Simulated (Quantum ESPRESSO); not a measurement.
# TePt (F-43m) in Quantum ESPRESSO: notebook

One crystal, TePt, is run at these levels: PBE+U; tasks: single point.

Program: Quantum ESPRESSO 7.5. These are calculated values, not measurements. Logs are shortened: lines on timing, memory, paths and dates and some standing lists are left out, and cuts for length are marked.

## Step 1: Starting point

It takes space group F-43m (No. 216, cubic). The conventional cell has a = 6.490 Å, b = 6.490 Å, c = 6.490 Å, α = 90.00°, β = 90.00°, γ = 90.00°. Pt (site symmetry -43m) is surrounded by 4 Te at 2.81 Å. Around Te (site symmetry -43m) lie 4 Pt at 2.81 Å.

Measurements of this composition are mostly on another form, of space group No. 166.

## Step 2: Single point, PBE+U, collinear spin, antiferromagnetic start

The input, pw.in:

```
&CONTROL
  calculation = 'scf'
  prefix = 'pwscf'
  outdir = './tmp'
  pseudo_dir = './pseudo'
  tprnfor = .true.
  disk_io = 'nowf'
/
&SYSTEM
  ibrav = 0
  nat = 4
  ntyp = 4
  ecutwfc = 45
  ecutrho = 360
  nbnd = 34
  occupations = 'smearing'
  smearing = 'gaussian'
  degauss = 0.00367493
  nspin = 2
  starting_magnetization(1) = 0.125
  starting_magnetization(2) = 0
  starting_magnetization(3) = -0.125
  starting_magnetization(4) = -0
  nosym = .true.
/
&ELECTRONS
  conv_thr = 1.6d-07
  electron_maxstep = 120
  mixing_beta = 0.3
  mixing_ndim = 12
  startingpot = 'file'
  mixing_fixed_ns = 5
/
ATOMIC_SPECIES
Pt1  195.0840 pt_pbe_v1.4.uspp.F.UPF
Te1  127.6000 te_pbe_v1.uspp.F.UPF
Pt2  195.0840 pt_pbe_v1.4.uspp.F.UPF
Te2  127.6000 te_pbe_v1.uspp.F.UPF
CELL_PARAMETERS angstrom
   3.2450425500    6.4900851000    3.2450425500
   3.2450425500    0.0000000000    3.2450425500
   3.2450425500    0.0000000000   -3.2450425500
ATOMIC_POSITIONS crystal
Pt1    0.0000000000    0.0000000000    0.0000000000
Te1    0.2500000000    0.2500000000    0.0000000000
Pt2    0.5000000000    0.0000000000    0.5000000000
Te2    0.7500000000    0.2500000000    0.5000000000
K_POINTS automatic
2 2 2 0 0 0
HUBBARD {ortho-atomic}
U Pt1-5d 3.0
U Pt2-5d 3.0
```

The input, start.in:

```
&CONTROL
  calculation = 'scf'
  prefix = 'pwscf'
  outdir = './tmp'
  pseudo_dir = './pseudo'
  disk_io = 'nowf'
/
&SYSTEM
  ibrav = 0
  nat = 4
  ntyp = 4
  ecutwfc = 45
  ecutrho = 360
  nbnd = 34
  occupations = 'smearing'
  smearing = 'gaussian'
  degauss = 0.00367493
  nspin = 2
  starting_magnetization(1) = 0.125
  starting_magnetization(2) = 0
  starting_magnetization(3) = -0.125
  starting_magnetization(4) = -0
  nosym = .true.
/
&ELECTRONS
  conv_thr = 1.6d-07
  electron_maxstep = 1
  mixing_beta = 0.3
  mixing_ndim = 12
  scf_must_converge = .false.
/
ATOMIC_SPECIES
Pt1  195.0840 pt_pbe_v1.4.uspp.F.UPF
Te1  127.6000 te_pbe_v1.uspp.F.UPF
Pt2  195.0840 pt_pbe_v1.4.uspp.F.UPF
Te2  127.6000 te_pbe_v1.uspp.F.UPF
CELL_PARAMETERS angstrom
   3.2450425500    6.4900851000    3.2450425500
   3.2450425500    0.0000000000    3.2450425500
   3.2450425500    0.0000000000   -3.2450425500
ATOMIC_POSITIONS crystal
Pt1    0.0000000000    0.0000000000    0.0000000000
Te1    0.2500000000    0.2500000000    0.0000000000
Pt2    0.5000000000    0.0000000000    0.5000000000
Te2    0.7500000000    0.2500000000    0.5000000000
K_POINTS automatic
2 2 2 0 0 0
HUBBARD {ortho-atomic}
U Pt1-5d 3.0
U Pt2-5d 3.0
```

The input, occup.txt:

```
 1.0000  0.0000  0.0000  0.0000  0.0000
 0.0000  1.0000  0.0000  0.0000  0.0000
 0.0000  0.0000  1.0000  0.0000  0.0000
 0.0000  0.0000  0.0000  1.0000  0.0000
 0.0000  0.0000  0.0000  0.0000  1.0000
 0.8131  0.3112  0.0960  0.1722  0.1273
 0.3112  0.1937 -0.1333  0.1576 -0.1292
 0.0960 -0.1333  0.9482 -0.1296 -0.0731
 0.1722  0.1576 -0.1296  0.1557 -0.2453
 0.1273 -0.1292 -0.0731 -0.2453  0.8894
 0.0000  0.0000  0.0000  0.0000  0.0000
 0.0000  0.0000  0.0000  0.0000  0.0000
 0.0000  0.0000  0.0000  0.0000  0.0000
 0.0000  0.0000  0.0000  0.0000  0.0000
 0.0000  0.0000  0.0000  0.0000  0.0000
 0.0000  0.0000  0.0000  0.0000  0.0000
 0.0000  0.0000  0.0000  0.0000  0.0000
 0.0000  0.0000  0.0000  0.0000  0.0000
 0.0000  0.0000  0.0000  0.0000  0.0000
 0.0000  0.0000  0.0000  0.0000  0.0000
 0.6296  0.0751 -0.1062 -0.4651  0.0014
 0.0751  0.9483  0.1810  0.0523  0.0890
-0.1062  0.1810  0.2728  0.0503 -0.3897
-0.4651  0.0523  0.0503  0.3676  0.1046
 0.0014  0.0890 -0.3897  0.1046  0.7816
 1.0000  0.0000  0.0000  0.0000  0.0000
 0.0000  1.0000  0.0000  0.0000  0.0000
 0.0000  0.0000  1.0000  0.0000  0.0000
 0.0000  0.0000  0.0000  1.0000  0.0000
 0.0000  0.0000  0.0000  0.0000  1.0000
 0.0000  0.0000  0.0000  0.0000  0.0000
 0.0000  0.0000  0.0000  0.0000  0.0000
 0.0000  0.0000  0.0000  0.0000  0.0000
 0.0000  0.0000  0.0000  0.0000  0.0000
 0.0000  0.0000  0.0000  0.0000  0.0000
 0.0000  0.0000  0.0000  0.0000  0.0000
 0.0000  0.0000  0.0000  0.0000  0.0000
 0.0000  0.0000  0.0000  0.0000  0.0000
 0.0000  0.0000  0.0000  0.0000  0.0000
 0.0000  0.0000  0.0000  0.0000  0.0000
```

Potentials or basis: GBRV 1.5 PBE.

Command:

```bash
> OMP_NUM_THREADS=1 pw.x -in start.in > start.out
> cp occup.txt tmp/pwscf.save/occup.txt
> OMP_NUM_THREADS=1 pw.x -in pw.in > pw.out
```

start.out:

```text
This program is part of the open-source Quantum ESPRESSO suite
     for quantum simulation of materials; please cite
         "P. Giannozzi et al., J. Phys.:Condens. Matter 21 395502 (2009);
         "P. Giannozzi et al., J. Phys.:Condens. Matter 29 465901 (2017);
         "P. Giannozzi et al., J. Chem. Phys. 152 154105 (2020);
     in publications or presentations arising from this work. More details at

     G-vector sticks info
     --------------------
     sticks:   dense  smooth     PW     G-vecs:    dense   smooth      PW
     Sum        3055    1533    453               106555    37601    5977

     Using Slab Decomposition

     bravais-lattice index     =            0
     lattice parameter (alat)  =      15.0209  a.u.
     unit-cell volume          =     922.3968 (a.u.)^3
     number of atoms/cell      =            4
     number of atomic types    =            4
     number of electrons       =        44.00
     number of Kohn-Sham states=           34
     kinetic-energy cutoff     =      45.0000  Ry
     charge density cutoff     =     360.0000  Ry
     scf convergence threshold =      1.6E-07
     mixing beta               =       0.3000
     number of iterations used =           12  plain     mixing
     Exchange-correlation= SLA  PW   PBE  PBE
                           (   1   4   3   4   0   0   0)
     Hubbard projectors: ortho-atomic
     Hubbard parameters of DFT+U (Dudarev formulation) in eV:
     U(Pt1-5d) =  3.0000
     U(Pt2-5d) =  3.0000

     Internal variables: lda_plus_u =T, lda_plus_u_kind = 0

     Internal variables: orbital_resolved =F, hub_pot_fix =F, apply_U = F

     celldm(1)=  15.020863  celldm(2)=   0.000000  celldm(3)=   0.000000
     celldm(4)=   0.000000  celldm(5)=   0.000000  celldm(6)=   0.000000

     crystal axes: (cart. coord. in units of alat)
               a(1) = (   0.408248   0.816497   0.408248 )
               a(2) = (   0.408248   0.000000   0.408248 )
               a(3) = (   0.408248   0.000000  -0.408248 )

     reciprocal axes: (cart. coord. in units 2 pi/alat)
               b(1) = ( -0.000000  1.224745  0.000000 )
               b(2) = (  1.224745 -1.224745  1.224745 )
               b(3) = (  1.224745  0.000000 -1.224745 )

     PseudoPot. # 1 for Pt read from file:
     pt_pbe_v1.4.uspp.F.UPF
     Pseudo is Ultrasoft + core correction, Zval = 16.0
     Generated by new atomic code, or converted to UPF format
     Using radial grid of  985 points,  6 beta functions with:
                l(1) =   0
                l(2) =   0
                l(3) =   1
                l(4) =   1
                l(5) =   2
                l(6) =   2
     Q(r) pseudized with  8 coefficients,  rinner =    1.300   1.300   1.300
                                                       1.300   1.300

     PseudoPot. # 2 for Te read from file:
     te_pbe_v1.uspp.F.UPF
     Pseudo is Ultrasoft + core correction, Zval =  6.0
     Generated by new atomic code, or converted to UPF format
[... 1017 lines left out ...]

   -44.9918 -44.9782 -44.9464 -44.9362 -44.9334 -44.9299  -5.5265  -4.9327
     1.3374   1.9417   1.9848   1.9956   2.7355   2.7423   3.2197   3.2839
     3.5023   3.6083   3.6560   5.0957   5.1044   7.2111   7.7285   7.7304
     7.7378   9.9518  10.1673  11.7522  11.7820  11.7856  14.4582  15.0215
    16.3583  16.3639
[... 19 lines left out ...]
   -44.9917 -44.9782 -44.9468 -44.9366 -44.9338 -44.9303  -4.9268  -4.9077
     1.9039   1.9093   2.0083   2.0094   2.6753   2.7321   3.2738   3.2759
     3.5085   3.5134   4.1848   4.2685   4.4556   4.4827   5.4167   5.4195
    10.7180  10.7273  11.9460  11.9474  12.7850  12.7901  13.5120  13.5168
    16.9427  16.9471

          k = 0.0000-0.6124 0.0000 (  4666 PWs)   bands (ev):

   -44.9918 -44.9783 -44.9464 -44.9362 -44.9334 -44.9299  -5.2484  -5.2347
     1.5969   1.5993   2.2328   2.2635   2.3002   2.3134   3.0916   3.0992
     3.3871   3.3956   5.4598   5.4715   6.2876   6.3125   6.3473   6.3551
     9.7127   9.7233  10.2590  10.2614  13.5713  13.5782  13.5824  13.5849
    14.1742  14.1760

          k =-0.6124-0.6124 0.6124 (  4724 PWs)   bands (ev):

   -44.9918 -44.9782 -44.9464 -44.9366 -44.9333 -44.9303  -5.0878  -5.0719
     1.8712   1.8749   2.1519   2.1525   2.1583   2.2177   3.3448   3.3594
     3.4062   3.4238   3.7849   3.8216   6.5290   6.5581   6.5617   6.5891
     8.5394   8.5405  12.6493  12.6553  12.6564  12.6605  13.9339  13.9372
    15.1375  15.1375
[... 11 lines left out ...]
   -44.9917 -44.9782 -44.9468 -44.9366 -44.9337 -44.9302  -4.9334  -4.9139
     1.3141   1.3174   2.6737   2.6801   2.7272   2.7772   3.4500   3.4531
     3.6617   3.6655   3.7020   3.7802   5.0571   5.0653   5.1021   5.1414
     9.9424   9.9497  10.1693  10.1708  15.0010  15.0058  16.3405  16.3463
    16.3538  16.3640

 ------ SPIN DOWN ----------

          k = 0.0000 0.0000 0.0000 (  4743 PWs)   bands (ev):

   -45.0083 -44.9973 -44.9633 -44.9531 -44.9400 -44.9346  -5.5434  -4.9475
     1.3299   1.9349   1.9464   1.9561   2.6964   2.7087   3.2138   3.2761
     3.4948   3.6008   3.6466   5.0640   5.0715   7.2014   7.6962   7.7039
     7.7194   9.9414  10.1620  11.7438  11.7713  11.7726  14.4492  15.0131
    16.3459  16.3477
[... 19 lines left out ...]
   -45.0082 -44.9972 -44.9637 -44.9535 -44.9404 -44.9350  -4.9657  -4.9057
     1.8889   1.8918   1.9973   1.9989   2.6380   2.6971   3.2664   3.2680
     3.5036   3.5062   4.1424   4.2164   4.4307   4.4697   5.4031   5.4053
    10.6995  10.7078  11.9317  11.9327  12.7703  12.7879  13.4999  13.5041
    16.9334  16.9364

          k = 0.0000-0.6124 0.0000 (  4666 PWs)   bands (ev):

   -45.0082 -44.9973 -44.9633 -44.9531 -44.9400 -44.9346  -5.2847  -5.2301
     1.5810   1.6008   2.2033   2.2122   2.2561   2.2871   3.0876   3.0898
     3.3805   3.3870   5.4505   5.4602   6.2571   6.2647   6.3159   6.3381
     9.6958   9.7192  10.2523  10.2546  13.5569  13.5573  13.5717  13.5755
    14.1673  14.1691

          k =-0.6124-0.6124 0.6124 (  4724 PWs)   bands (ev):

   -45.0082 -44.9972 -44.9633 -44.9535 -44.9404 -44.9346  -5.1257  -5.0690
     1.8500   1.8665   2.1252   2.1315   2.1455   2.1968   3.3399   3.3449
     3.3935   3.4101   3.7453   3.7740   6.4979   6.5362   6.5465   6.5756
     8.5237   8.5276  12.6347  12.6426  12.6496  12.6508  13.9241  13.9266
    15.1256  15.1274
[... 11 lines left out ...]
   -45.0082 -44.9972 -44.9637 -44.9535 -44.9404 -44.9350  -4.9724  -4.9122
     1.3004   1.3028   2.6638   2.6683   2.6913   2.7470   3.4445   3.4461
     3.6541   3.6576   3.6628   3.7302   5.0412   5.0479   5.0720   5.1232
     9.9270   9.9336  10.1554  10.1591  14.9882  14.9921  16.3295  16.3339
    16.3342  16.3596

     the Fermi energy is     6.3453 ev

!    total energy              =    -474.16755519 Ry
     estimated scf accuracy    <       0.00000010 Ry
     smearing contrib. (-TS)   =      -0.00060659 Ry
     internal energy E=F+TS    =    -474.16694860 Ry

     The total energy is F=E-TS. E is the sum of the following terms:
     one-electron contribution =    -211.70933707 Ry
     hartree contribution      =     123.11185811 Ry
     xc contribution           =    -142.29962547 Ry
     ewald contribution        =    -243.42671232 Ry
     Hubbard energy            =       0.15686815 Ry

     total magnetization       =    -0.09 Bohr mag/cell
     absolute magnetization    =     0.19 Bohr mag/cell

     convergence has been achieved in  58 iterations

     negative rho (up, down):  1.756E-01 1.759E-01

     Forces acting on atoms (cartesian axes, Ry/au):

     atom    1 type  1   force =    -0.00000288    0.00073388   -0.00000495
     atom    2 type  2   force =    -0.00000140   -0.00045171    0.00000160
     atom    3 type  3   force =     0.00000734    0.00003586   -0.00000277
     atom    4 type  4   force =    -0.00000307   -0.00031802    0.00000611

     Total force =     0.000919     Total SCF correction =     0.000423
     SCF correction compared to forces is large: reduce conv_thr to get better values

=------------------------------------------------------------------------------=
   JOB DONE.
=------------------------------------------------------------------------------=
```

Run time: 5.8 min. Hardware: 1 thread of Arm Neoverse V2, shared host; peak memory 0.5 GiB.

What came out:

* Free energy: -6451.3782 eV
* Band gap on the k mesh: none (metal or under the smearing width)
* Net moment: -0.09 μB per cell
* Absolute moment: 0.19 μB per cell
* Site moments: Pt -0.03, -0.00; Te -0.04, +0.02 μB
* Valence electrons inside the program's atomic spheres: Pt 14.11; Te 3.24

Levels at points of the mesh, in eV from the Fermi level:
Spin up:
```
              k point  band 19  band 20  band 21  band 22  band 23  band 24  band 25  band 26
   (0.00, 0.00, 0.00)    -2.69    -1.25    -1.24     0.87     1.38     1.39     1.39     3.61
  (0.00, 0.00, -0.50)    -1.85    -1.81    -1.10    -1.10     0.26     0.32     3.43     3.43
  (0.00, -0.50, 0.00)    -2.59    -2.51     0.21     0.21     0.21     0.24     2.19     2.20
 (0.00, -0.50, -0.50)    -2.16    -2.08    -1.89    -1.86    -0.93    -0.93     4.37     4.38
  (-0.50, 0.00, 0.00)    -0.89    -0.87    -0.06    -0.03     0.00     0.01     3.37     3.38
 (-0.50, 0.00, -0.50)    -2.56    -2.52     0.18     0.21     0.22     0.24     2.19     2.20
 (-0.50, -0.50, 0.00)    -1.88    -1.80    -1.11    -1.10     0.28     0.32     3.42     3.43
(-0.50, -0.50, -0.50)    -2.64    -2.57    -1.29    -1.28    -1.24    -1.20     3.60     3.60
```
Spin down:
```csv
k point,band 20,band 21,band 22,band 23,band 24,band 25
"(0.00, 0.00, 0.00)",-1.28,-1.27,0.86,1.35,1.36,1.37
"(0.00, 0.00, -0.50)",-1.86,-1.12,-1.11,0.23,0.31,3.41
"(0.00, -0.50, 0.00)",-2.54,0.16,0.19,0.20,0.21,2.18
"(0.00, -0.50, -0.50)",-2.13,-1.91,-1.88,-0.94,-0.94,4.35
"(-0.50, 0.00, 0.00)",-0.89,-0.09,-0.08,-0.03,-0.01,3.35
"(-0.50, 0.00, -0.50)",-2.57,0.15,0.19,0.20,0.23,2.18
"(-0.50, -0.50, 0.00)",-1.83,-1.12,-1.11,0.24,0.29,3.42
"(-0.50, -0.50, -0.50)",-2.62,-1.30,-1.30,-1.27,-1.22,3.58
```

Eigenvalues of the final occupation matrices:
```csv
site,spin,trace,eigenvalues
Pt1 1 5d,1,4.59,0.86 0.88 0.92 0.96 0.97
Pt1 1 5d,2,4.62,0.88 0.89 0.92 0.96 0.97
Pt2 3 5d,1,4.60,0.86 0.89 0.92 0.96 0.97
Pt2 3 5d,2,4.61,0.87 0.89 0.92 0.96 0.97
```

Caveat: the k mesh is coarse (spacing up to 0.84 Å⁻¹), so the values aren't converged; the U is typed as a test and isn't derived for this compound.

## Step 3: Single point, PBE+U, collinear spin, antiferromagnetic start

pw.in: that of step 2 with these lines changed.

```diff
@@ -30,4 +30,5 @@
   mixing_ndim = 12
+  mixing_mode = 'local-TF'
   startingpot = 'file'
-  mixing_fixed_ns = 5
+  mixing_fixed_ns = 8
 /
```

start.in: that of step 2 with these lines changed.

```diff
@@ -29,2 +29,3 @@
   mixing_ndim = 12
+  mixing_mode = 'local-TF'
   scf_must_converge = .false.
```

occup.txt: that of step 2 with these lines changed.

```diff
@@ -5,7 +5,7 @@
  0.0000  0.0000  0.0000  0.0000  1.0000
- 0.8131  0.3112  0.0960  0.1722  0.1273
- 0.3112  0.1937 -0.1333  0.1576 -0.1292
- 0.0960 -0.1333  0.9482 -0.1296 -0.0731
- 0.1722  0.1576 -0.1296  0.1557 -0.2453
- 0.1273 -0.1292 -0.0731 -0.2453  0.8894
+ 0.6756  0.1670  0.0316 -0.2349  0.3675
+ 0.1670  0.7847  0.1171 -0.1578 -0.3201
+ 0.0316  0.1171  0.8594  0.3103  0.0992
+-0.2349 -0.1578  0.3103  0.2291 -0.0158
+ 0.3675 -0.3201  0.0992 -0.0158  0.4511
  0.0000  0.0000  0.0000  0.0000  0.0000
@@ -20,7 +20,7 @@
  0.0000  0.0000  0.0000  0.0000  0.0000
- 0.6296  0.0751 -0.1062 -0.4651  0.0014
- 0.0751  0.9483  0.1810  0.0523  0.0890
--0.1062  0.1810  0.2728  0.0503 -0.3897
--0.4651  0.0523  0.0503  0.3676  0.1046
- 0.0014  0.0890 -0.3897  0.1046  0.7816
+ 0.8049 -0.2009  0.1152  0.3215  0.0066
+-0.2009  0.5439  0.4414  0.0617 -0.0952
+ 0.1152  0.4414  0.5139  0.1590  0.1282
+ 0.3215  0.0617  0.1590  0.1792 -0.1210
+ 0.0066 -0.0952  0.1282 -0.1210  0.9581
  1.0000  0.0000  0.0000  0.0000  0.0000
```

Potentials or basis: GBRV 1.5 PBE.

Command:

```bash
> OMP_NUM_THREADS=1 pw.x -in start.in > start.out
> cp occup.txt tmp/pwscf.save/occup.txt
> OMP_NUM_THREADS=1 pw.x -in pw.in > pw.out
```

Wall time 5.4 min (1 thread of Arm Neoverse V2, shared host); peak memory 0.5 GiB.

The run converged. Its results:

- Free energy: -6451.3782 eV
- Band gap on the k mesh: none (metal or under the smearing width)
- Net moment: 0.10 μB per cell
- Absolute moment: 0.20 μB per cell
- Site moments: Pt +0.05, -0.01; Te +0.04, -0.01 μB
- Valence electrons inside the program's atomic spheres: Pt 14.11; Te 3.24

Levels at points of the mesh, in eV from the Fermi level:
Spin up:
```tsv
k point	band 20	band 21	band 22	band 23	band 24	band 25
(0.00, 0.00, 0.00)	-1.28	-1.27	0.86	1.35	1.36	1.37
(0.00, 0.00, -0.50)	-1.88	-1.12	-1.11	0.23	0.31	3.41
(0.00, -0.50, 0.00)	-2.53	0.17	0.20	0.20	0.20	2.18
(0.00, -0.50, -0.50)	-2.13	-1.91	-1.88	-0.94	-0.94	4.35
(-0.50, 0.00, 0.00)	-0.89	-0.09	-0.07	-0.05	0.00	3.35
(-0.50, 0.00, -0.50)	-2.59	0.15	0.19	0.20	0.23	2.18
(-0.50, -0.50, 0.00)	-1.82	-1.12	-1.11	0.25	0.27	3.41
(-0.50, -0.50, -0.50)	-2.62	-1.31	-1.29	-1.27	-1.23	3.58
```
Spin down:
```tsv
k point	band 18	band 19	band 20	band 21	band 22	band 23	band 24	band 25	band 26	band 27
(0.00, 0.00, 0.00)	-2.74	-2.69	-1.25	-1.24	0.87	1.38	1.38	1.40	3.61	3.82
(0.00, 0.00, -0.50)	-2.99	-1.83	-1.82	-1.10	-1.10	0.26	0.32	3.43	3.43	5.60
(0.00, -0.50, 0.00)	-2.92	-2.59	-2.51	0.21	0.21	0.22	0.23	2.19	2.20	6.31
(0.00, -0.50, -0.50)	-2.83	-2.15	-2.08	-1.89	-1.86	-0.93	-0.93	4.37	4.39	5.60
(-0.50, 0.00, 0.00)	-2.95	-0.89	-0.87	-0.07	-0.02	0.00	0.01	3.37	3.38	3.91
(-0.50, 0.00, -0.50)	-2.92	-2.54	-2.53	0.18	0.21	0.22	0.24	2.19	2.20	6.30
(-0.50, -0.50, 0.00)	-3.00	-1.89	-1.79	-1.11	-1.10	0.29	0.31	3.42	3.43	5.60
(-0.50, -0.50, -0.50)	-2.68	-2.64	-2.57	-1.29	-1.28	-1.24	-1.21	3.59	3.61	3.82
```

Eigenvalues of the final occupation matrices:
| site | spin | trace | eigenvalues |
| --- | --- | --- | --- |
| Pt1 1 5d | 1 | 4.63 | 0.88 0.89 0.92 0.96 0.97 |
| Pt1 1 5d | 2 | 4.58 | 0.86 0.87 0.92 0.96 0.97 |
| Pt2 3 5d | 1 | 4.60 | 0.86 0.89 0.92 0.96 0.97 |
| Pt2 3 5d | 2 | 4.61 | 0.87 0.89 0.92 0.96 0.97 |

Caveat: the k mesh is coarse (spacing up to 0.84 Å⁻¹), so the values aren't converged; the U is typed as a test and isn't derived for this compound. Spin-orbit coupling is left out, which matters for the levels of Pt, Te.
